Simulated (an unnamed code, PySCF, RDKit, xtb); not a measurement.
# Which structure has the formula C2H3LiN+?, part 2 of 2

Task: start from the formula C2H3LiN+ (charge +1), draw up candidate structures, narrow them down in stages, and characterise the one that lies lowest at 298.15 K.

xtb, the unnamed code and PySCF; isolated molecules.

**11. The ranking**

Energies in kcal/mol from c610; G adds the thermal terms to the CCSD(T)/def2-TZVPP energy. The columns left of the relaxed level are at the tight-binding geometries.

| label | SMILES | spin | GFN2-xTB | HF/STO-3G | r2SCAN-D4/def2-SVP | r2SCAN-D4/def2-SVP, relaxed | HF/def2-TZVPP | MP2/def2-TZVPP | CCSD(T)/def2-TZVPP | G | share at equilibrium | T1 |
| --- | --- | --- | --- | --- | --- | --- | --- | --- | --- | --- | --- | --- |
| c610 | [Li][N+]#CC | singlet | 0.0 | 0.0 | 0.0 | 0.0 | 0.0 | 0.0 | 0.0 | 0.0 | 100.0 % | 0.013 |
| c756a | [Li][C]#[N+]C | singlet | 21.7 | 25.4 | 26.2 | 26.1 | 24.5 | 26.9 | 25.4 | 25.7 | < 0.1 % | 0.013 |
| c447 | [Li][NH+]=C=C | singlet | 26.2 | 53.2 | 30.4 | 30.2 | 36.9 | 38.5 | 35.3 | 34.1 | < 0.1 % | 0.014 |

Lowest found: c610, `[Li][N+]#CC`, a singlet of point group C3v. Bond lengths: C1–C2 1.441 Å, C1–N4 1.161 Å, Li3–N4 1.901 Å, C2–H5 1.101 Å, C2–H6 1.101 Å, C2–H7 1.101 Å. Angles: C2–C1–N4 180.0°, C1–N4–Li3 180.0°, C1–C2–H5 109.7°, C1–C2–H6 109.7°, C1–C2–H7 109.7°, H5–C2–H6 109.2°, H5–C2–H7 109.2°, H6–C2–H7 109.2°.

```xyz
7

C    -0.7653   -0.4915   -0.3347
C    -0.8611    0.4991    0.7080
Li   -0.5610   -2.5950   -2.5505
N    -0.6882   -1.2894   -1.1749
H    -0.7073    1.5028    0.2826
H    -1.8570    0.4526    1.1750
H    -0.0931    0.3088    1.4735
```

**12. Density, orbitals and dipole (PBE0/def2-TZVPD)**

File input.yaml:

```yaml
crystal:
  periodic: [false, false, false]
  atoms:
    - symbol: C
      position_ang: [-0.765318, -0.491549, -0.334721]
    - symbol: C
      position_ang: [-0.861065, 0.499089, 0.707965]
    - symbol: Li
      position_ang: [-0.560958, -2.594995, -2.550490]
    - symbol: N
      position_ang: [-0.688187, -1.289412, -1.174862]
    - symbol: H
      position_ang: [-0.707264, 1.502837, 0.282597]
    - symbol: H
      position_ang: [-1.856979, 0.452586, 1.174972]
    - symbol: H
      position_ang: [-0.093069, 0.308833, 1.473528]
basis:
  gaussian:
    orbitals: def2-TZVPD
total_charge: 1
hamiltonian:
  xc: {name: PBE0}
output:
  forces: true
  orbitals: {seedname: orbitals}
```

The run is started by

```
$ dft run input.yaml --threads 1 --pin off --max-ram 2610MiB --events-out events.jsonl --progress --plain --runs-dir runs
```

Output (excerpt; [...] marks lines left out):

```text
Warning: RAYON_NUM_THREADS=1 ignored (pool sized by the plan → 1); use --threads N
Functional definition: PBE0
  name "PBE0"
[...]
845 factors; their error is unknown
[...]
mean field -3808.95638046 eV, -139.9765651784 hartree, gradient 2.7e-5 eV, S^2 0.000000; 0 other end points of the search recorded, 0 dependent functions left out
[...]
reference -3808.95641173 eV, -139.9765663277 hartree; 12, 12 occupied and 143, 143 virtual orbitals, 845 factors
Total energy: -3808.95641173 eV, -139.9765663277 hartree
Atom 0 at    -0.765318    -0.491549    -0.334721 Å, force     0.102865    -1.064920    -1.122405 eV/Å
Atom 1 at    -0.861065     0.499089     0.707965 Å, force    -0.015570     0.160393     0.169321 eV/Å
Atom 2 at    -0.560958    -2.594995    -2.550490 Å, force    -0.008469     0.084912     0.089673 eV/Å
Atom 3 at    -0.688187    -1.289412    -1.174862 Å, force    -0.102790     1.067726     1.124535 eV/Å
Atom 4 at    -0.707264     1.502837     0.282597 Å, force    -0.037785    -0.274414     0.091051 eV/Å
Atom 5 at    -1.856979     0.452586     1.174972 Å, force     0.256973    -0.005276    -0.137827 eV/Å
Atom 6 at    -0.093069     0.308833     1.473528 Å, force    -0.195224     0.031580    -0.214349 eV/Å
Dipole moment:     0.096376    -0.989333    -1.042391 e Å
```

Run time: 4.2 s. Hardware: 1 thread of Arm Neoverse V2, shared host.

**13. Frequencies after a tight-binding relaxation (GFN2-xTB)**

File start.xyz:

```xyz
7
c610
C     -0.765318    -0.491549    -0.334721
C     -0.861065     0.499089     0.707965
Li    -0.560958    -2.594995    -2.550490
N     -0.688187    -1.289412    -1.174862
H     -0.707264     1.502837     0.282597
H     -1.856979     0.452586     1.174972
H     -0.093069     0.308833     1.473528
```

The run is started by

```
$ xtb start.xyz --gfn 2 --ohess tight --chrg 1
```

Output (excerpt; [...] marks lines left out):

```text
* xtb version 6.7.1
[...]
          :  # basis functions                  19          :
[...]
          :  # electrons                        16          :
[...]
          :  Hamiltonian                  GFN2-xTB          :
[...]
          :  net charge                          1          :
          :  unpaired electrons                  0          :
[...]
   *** convergence criteria satisfied after 10 iterations ***
[...]
   *** GEOMETRY OPTIMIZATION CONVERGED AFTER 8 ITERATIONS ***
[...]
   *** convergence criteria satisfied after 3 iterations ***
[...]
         ::                     SUMMARY                     ::
         :::::::::::::::::::::::::::::::::::::::::::::::::::::
         :: total energy              -8.602264689538 Eh    ::
         :: gradient norm              0.000039089014 Eh/a0 ::
         :: HOMO-LUMO gap              5.992095787424 eV    ::
         ::.................................................::
         :: SCC energy                -8.785834267244 Eh    ::
         :: -> isotropic ES            0.122724833176 Eh    ::
         :: -> anisotropic ES         -0.009495795606 Eh    ::
         :: -> anisotropic XC          0.016436578547 Eh    ::
         :: -> dispersion             -0.002002828449 Eh    ::
         :: repulsion energy           0.183569577706 Eh    ::
         :: add. restraining           0.000000000000 Eh    ::
         :: total charge               1.000000000000 e     ::
         :::::::::::::::::::::::::::::::::::::::::::::::::::::
[...]
         8        2.0000           -0.6422202             -17.4757 (HOMO)
         9                         -0.4220146             -11.4836 (LUMO)
[...]
     #   Z          covCN         q      C6AA      α(0)
     1   6          1.926     0.192    26.543     8.320
     2   6          3.754    -0.133    23.114     6.856
     3   3          0.743     0.721    40.015    20.537
     4   7          1.618    -0.230    26.516     7.582
     5   1          0.924     0.150     1.392     1.845
     6   1          0.924     0.150     1.392     1.845
     7   1          0.924     0.150     1.392     1.845
[...]
          | TOTAL ENERGY               -8.602264689539 Eh   |
          | TOTAL ENTHALPY             -8.550779703089 Eh   |
          | TOTAL FREE ENERGY          -8.582330883841 Eh   |
          | GRADIENT NORM               0.000039298819 Eh/α |
[...]
```

**14. Electronic excitations (TD-CAM-B3LYP/def2-SVPD)**

An in-house driver calls PySCF's response routines at TD-CAM-B3LYP/def2-SVPD; it has no typed input.

Output:

```text
coarse grid: 6168 points
cycle   1  E = -139.8541152596  dE =  4.494e-01  |g| = 4.747e-01  |ddm| = 3.405e+00
cycle   2  E = -139.7443054458  dE =  1.098e-01  |g| = 8.813e-01  |ddm| = 1.196e+00
cycle   3  E = -139.9089366645  dE = -1.646e-01  |g| = 1.938e-02  |ddm| = 6.949e-01
cycle   4  E = -139.9090461137  dE = -1.094e-04  |g| = 1.266e-02  |ddm| = 5.574e-02
cycle   5  E = -139.9090858315  dE = -3.972e-05  |g| = 1.909e-03  |ddm| = 2.059e-02
cycle   6  E = -139.9090869287  dE = -1.097e-06  |g| = 3.043e-04  |ddm| = 4.772e-03
final grid: 60376 points
cycle   7  E = -139.9251499447  dE = -3.189e-05  |g| = 3.574e-03  |ddm| = 7.814e-02
cycle   8  E = -139.9251490981  dE =  8.466e-07  |g| = 4.300e-03  |ddm| = 1.076e-02
cycle   9  E = -139.9251526475  dE = -3.549e-06  |g| = 1.056e-03  |ddm| = 3.957e-03
cycle  10  E = -139.9251528921  dE = -2.447e-07  |g| = 1.675e-04  |ddm| = 1.149e-03
cycle  11  E = -139.9251528994  dE = -7.290e-09  |g| = 3.037e-05  |ddm| = 2.753e-04
cycle  12  E = -139.9251528997  dE = -2.537e-10  |g| = 9.734e-06  |ddm| = 5.821e-05
converged SCF energy = -139.9251528997

Static polarisability (au): isotropic 29.314, principal 22.879 22.879 42.185

Singlet excitations
state   eV       nm        f      main configurations
  1   7.5393    164.5   0.00000   H->L+1 0.36, H-1->L+2 0.36
  2   7.8335    158.3   0.00148   H-1->L+1 0.30, H->L+2 0.30, H-1->L+2 0.11
  3   7.8335    158.3   0.00148   H-1->L+2 0.30, H->L+1 0.30, H->L+2 0.11
  4   8.9762    138.1   0.01654   H->L 0.92
  5   8.9764    138.1   0.01654   H-1->L 0.92
  6   9.9708    124.3   0.74241   H->L+2 0.42, H-1->L+1 0.42
  7  10.1848    121.7   0.00023   H->L+3 0.90
  8  10.1849    121.7   0.00023   H-1->L+3 0.90

Triplet excitations (Tamm-Dancoff, eV): 6.3085 6.8461 6.8461
```

The roots found:

| excited state | energy (eV) | strength |
| --- | --- | --- |
| 1 | 7.539 | 0.0000 |
| 2 | 7.833 | 0.0015 |
| 3 | 7.833 | 0.0015 |
| 4 | 8.976 | 0.0165 |
| 5 | 8.976 | 0.0165 |
| 6 | 9.971 | 0.7424 |
| 7 | 10.185 | 0.0002 |
| 8 | 10.185 | 0.0002 |

**15. NMR shieldings (GIAO PBE0/pcSseg-1)**

An in-house driver calls PySCF's response routines at GIAO PBE0/pcSseg-1; it has no typed input.

Output:

```text
coarse grid: 6168 points
cycle   1  E = -139.8566039140  dE =  4.364e-01  |g| = 4.362e-01  |ddm| = 2.198e+00
cycle   2  E = -139.6858891265  dE =  1.707e-01  |g| = 9.904e-01  |ddm| = 7.382e-01
cycle   3  E = -139.8982832488  dE = -2.124e-01  |g| = 5.719e-02  |ddm| = 5.244e-01
cycle   4  E = -139.8989902960  dE = -7.070e-04  |g| = 2.304e-02  |ddm| = 4.989e-02
cycle   5  E = -139.8991152692  dE = -1.250e-04  |g| = 2.958e-03  |ddm| = 1.453e-02
cycle   6  E = -139.8991171545  dE = -1.885e-06  |g| = 7.706e-04  |ddm| = 2.285e-03
final grid: 60376 points
cycle   7  E = -139.9087957747  dE = -3.437e-05  |g| = 5.955e-03  |ddm| = 1.986e-02
cycle   8  E = -139.9087917908  dE =  3.984e-06  |g| = 7.526e-03  |ddm| = 7.692e-03
cycle   9  E = -139.9088022319  dE = -1.044e-05  |g| = 2.667e-03  |ddm| = 4.802e-03
cycle  10  E = -139.9088038020  dE = -1.570e-06  |g| = 2.687e-04  |ddm| = 1.506e-03
cycle  11  E = -139.9088038173  dE = -1.531e-08  |g| = 6.453e-05  |ddm| = 1.883e-04
cycle  12  E = -139.9088038183  dE = -1.010e-09  |g| = 1.283e-05  |ddm| = 5.046e-05
cycle  13  E = -139.9088038184  dE = -3.752e-11  |g| = 9.416e-07  |ddm| = 1.017e-05
converged SCF energy = -139.9088038184

GIAO shielding tensors (ppm)
atom      isotropic    diamagn.    paramagn.     s11        s22        s33       span
  0 C       49.467     264.239    -214.773    -70.013    -70.009    288.422    358.435
  1 C      183.049     248.800     -65.750    173.194    173.196    202.758     29.564
  2 Li      93.778      96.816      -3.038     89.352     89.352    102.629     13.278
  3 N       33.870     333.862    -299.992   -107.080   -107.076    315.765    422.845
  4 H       28.539      26.712       1.828     23.964     26.090     35.564     11.600
  5 H       28.539      24.702       3.838     23.964     26.089     35.565     11.601
  6 H       28.540      27.227       1.313     23.964     26.090     35.565     11.601
```

Isotropic shieldings, averaged over atoms that the bond graph makes equivalent (absolute, not shifts):

| atoms | shielding (ppm) |
| --- | --- |
| C1 | 49.5 |
| C2 | 183.0 |
| Li3 | 93.8 |
| N4 | 33.9 |
| H5, H6, H7 | 28.54 |

**16. One electron fewer at the same geometry (PBE0/def2-TZVPD)**

File input.yaml:

```yaml
crystal:
  periodic: [false, false, false]
  atoms:
    - {symbol: C, position_ang: [-0.765318, -0.491549, -0.334721]}
    - {symbol: C, position_ang: [-0.861065, 0.499089, 0.707965]}
    - {symbol: Li, position_ang: [-0.560958, -2.594995, -2.550490]}
    - {symbol: N, position_ang: [-0.688187, -1.289412, -1.174862]}
    - {symbol: H, position_ang: [-0.707264, 1.502837, 0.282597]}
    - {symbol: H, position_ang: [-1.856979, 0.452586, 1.174972]}
    - {symbol: H, position_ang: [-0.093069, 0.308833, 1.473528]}
basis:
  gaussian:
    orbitals: def2-TZVPD
total_charge: 2
magnetization:
  spin_polarized: true
  initial_magnetization: 1
hamiltonian:
  xc: pbe0
```

The run is started by

```
$ dft run input.yaml --threads 1 --pin off --max-ram 2610MiB --events-out events.jsonl --progress --plain --runs-dir runs
```

Output:

```text
Warning: RAYON_NUM_THREADS=1 ignored (pool sized by the plan → 1); use --threads N
[... 2 set-up lines as earlier in the session ...]
  parameter a = 0.25
  parameter kappa = 0.804
  parameter beta = 0.06672455060314922
  exchange = (1 - a)*pbe_x(kappa = kappa, mu = beta*pi^2/3) + a*exact_x
  correlation = pbe_c(beta = beta)
845 factors; their error is unknown
mean field evaluation 1: about -3778.4568 eV, gradient 5.5e1 eV
mean field evaluation 2: about -3774.5201 eV, gradient 5.8e1 eV
mean field evaluation 4: about -3791.5525 eV, gradient 4.7e0 eV
mean field evaluation 8: about -3791.6924 eV, gradient 2.3e-1 eV
mean field evaluation 16: about -3791.6924 eV, gradient 2.9e-3 eV
mean field evaluation 32: about -3791.6926 eV, gradient 7.9e-3 eV
mean field evaluation 64: about -3791.6926 eV, gradient 1.3e-3 eV
mean field -3791.69262488 eV, -139.3421338629 hartree, gradient 9.2e-6 eV, S^2 0.758786; 2 other end points of the search recorded, 0 dependent functions left out
reference -3791.69264747 eV, -139.3421346928 hartree; 12, 11 occupied and 143, 144 virtual orbitals, 845 factors
Total energy: -3791.69264747 eV, -139.3421346928 hartree
```

Wall time 75 s (1 thread of Arm Neoverse V2, shared host).

Difference from the parent: 17.26 eV.

**17. One electron more at the same geometry (PBE0/def2-TZVPD)**

Changes to input.yaml since step 16:

```diff
@@ -6,3 +6,3 @@
     - {symbol: Li, position_ang: [-0.560958, -2.594995, -2.550490]}
-    - {symbol: N, position_ang: [-0.688187, -1.289412, -1.174862]}
+    - {symbol: "N", position_ang: [-0.688187, -1.289412, -1.174862]}
     - {symbol: H, position_ang: [-0.707264, 1.502837, 0.282597]}
@@ -13,3 +13,2 @@
     orbitals: def2-TZVPD
-total_charge: 2
 magnetization:
@@ -18,2 +17,4 @@
 hamiltonian:
-  xc: pbe0
+  xc: {name: PBE0}
+scf:
+  lower_state_search: "off"
```

The run is started by

```
$ dft run input.yaml --threads 1 --pin off --max-ram 2610MiB --events-out events.jsonl --progress --plain --runs-dir runs
```

Output (excerpt; [...] marks lines left out):

```text
Warning: RAYON_NUM_THREADS=1 ignored (pool sized by the plan → 1); use --threads N
[... 2 set-up lines as earlier in the session ...]
[...]
845 factors; their error is unknown
[...]
mean field -3812.97137717 eV, -140.1241135861 hartree, gradient 7.1e-6 eV, S^2 0.750034; 0 other end points of the search recorded, 0 dependent functions left out
reference -3812.97141539 eV, -140.1241149906 hartree; 13, 12 occupied and 142, 143 virtual orbitals, 845 factors
Total energy: -3812.97141539 eV, -140.1241149906 hartree
Checks for a lower state left out: stability, starts, cluster_reference, orbital_swaps, neighbouring_geometries, increment
```

It took 4.8 s on 1 thread of Arm Neoverse V2, shared host.

Parent less the species with the added electron: 4.02 eV.

**18. The triplet at the same geometry (PBE0/def2-TZVPD)**

Changes to input.yaml since step 17:

```diff
@@ -13,8 +13,7 @@
     orbitals: def2-TZVPD
+total_charge: 1
 magnetization:
   spin_polarized: true
-  initial_magnetization: 1
+  initial_magnetization: 2
 hamiltonian:
   xc: {name: PBE0}
-scf:
-  lower_state_search: "off"
```

The run is started by

```
$ dft run input.yaml --threads 1 --pin off --max-ram 2610MiB --events-out events.jsonl --progress --plain --runs-dir runs
```

Output (excerpt; [...] marks lines left out):

```text
Warning: RAYON_NUM_THREADS=1 ignored (pool sized by the plan → 1); use --threads N
[... 7 set-up lines as earlier in the session ...]
845 factors; their error is unknown
mean field evaluation 1: about -3789.9129 eV, gradient 5.0e1 eV
mean field evaluation 2: about -3778.2120 eV, gradient 6.3e1 eV
mean field evaluation 4: about -3801.5253 eV, gradient 7.6e0 eV
mean field evaluation 8: about -3801.8640 eV, gradient 1.1e0 eV
mean field evaluation 16: about -3802.4696 eV, gradient 2.3e-3 eV
mean field evaluation 32: about -3802.4697 eV, gradient 1.1e-5 eV
mean field evaluation 64: about -3802.4655 eV, gradient 1.1e0 eV
mean field -3802.46968272 eV, -139.7381834335 hartree, gradient 3.0e-6 eV, S^2 2.007495; 8 other end points of the search recorded, 0 dependent functions left out
reference -3802.46972296 eV, -139.7381849121 hartree; 13, 11 occupied and 142, 144 virtual orbitals, 845 factors
Total energy: -3802.46972296 eV, -139.7381849121 hartree
```

Run time: 1.8 min. Hardware: 1 thread of Arm Neoverse V2, shared host.

It lies 6.49 eV above the singlet.

**19. Stability of the closed-shell solution (PBE0/def2-SVP)**

Changes to start.xyz since step 13:

```diff
@@ -1,3 +1,3 @@
 7
-c610
+
 C     -0.765318    -0.491549    -0.334721
```

File calc.py:

```python
from pyscf import gto, dft

system = gto.Mole()
system.atom = 'start.xyz'
system.verbose = 3
system.max_memory = 1860
system.basis = 'def2-svp'
system.charge = 1
system.build()

ks = dft.RKS(system)
ks.xc = 'pbe0'
ks = ks.density_fit(auxbasis='def2-universal-jkfit')
ks.grids.level = 3
ks.max_cycle = 100
ks.kernel()
if not ks.converged:
    ks = ks.newton().run(ks.mo_coeff, ks.mo_occ)

e_tot = ks.e_tot
print('E = %.10f Eh' % e_tot)
mo_i, mo_e, stable_i, stable_e = ks.stability(internal=True, external=True, return_status=True)
print('stable: internal', stable_i, 'external', stable_e)
```

The run is started by

```
$ OMP_NUM_THREADS=1 python calc.py
```

Output:

```text
converged SCF energy = -139.826166807638
E = -139.8261668076 Eh
<class 'pyscf.df.df_jk.DFRKS'> wavefunction is stable in the internal stability analysis
<class 'pyscf.df.df_jk.DFRKS'> wavefunction is stable in the real -> complex stability analysis
<class 'pyscf.df.df_jk.DFRKS'> wavefunction is stable in the RHF/RKS -> UHF/UKS stability analysis
stable: internal True external True
```

**20. Outcome**

The summary covers parts 1 to 2.

| quantity | value |
| --- | --- |
| lowest structure found | [Li][N+]#CC, singlet, C3v |
| next finalist | [Li][C]#[N+]C, singlet, 25.7 kcal/mol higher in G |
| share at equilibrium, among the finalists | 100.0 % |
| funnel | 80 starts, 29 minima at GFN2-xTB, 8 screening runs, 3 relaxed, 3 ranked |
| harmonic wavenumbers, lowest and highest (r2SCAN-D4/def2-SVP) | 141 and 3162 cm⁻¹ |
| rotational constants, same geometry | 5.192, 0.1454 cm⁻¹ |
| HOMO energy (PBE0/def2-TZVPD) | -14.67 eV |
| LUMO energy (PBE0/def2-TZVPD) | -4.79 eV |
| HOMO–LUMO gap (PBE0/def2-TZVPD) | 9.88 eV |
| lowest excitation (TD-CAM-B3LYP/def2-SVPD) | 7.54 eV (f = 0.000) |
| lowest triplet excitation, same level, Tamm-Dancoff | 6.31 eV |
| vertical ionisation energy | 17.26 eV |
| vertical recombination energy (electron added) | 4.02 eV |
| vertical triplet less singlet | +6.49 eV |

In words: The search ends on `[Li][N+]#CC`. Among the finalists first place is clear (25.7 kcal/mol); structures outside the list aren't covered. GFN2-xTB, HF/STO-3G, r2SCAN-D4/def2-SVP, r2SCAN-D4/def2-SVP, relaxed, HF/def2-TZVPP and MP2/def2-TZVPP already put its bonding pattern lowest among the structures in one piece. The search is not exhaustive (a finite list of starts, one conformer a finalist), so a lower isomer can't be ruled out. Patterns outside the rules of the enumeration were met only by chance. Bonds to the alkali or alkaline-earth atom are largely ionic, and its place along soft bends is ill-defined.
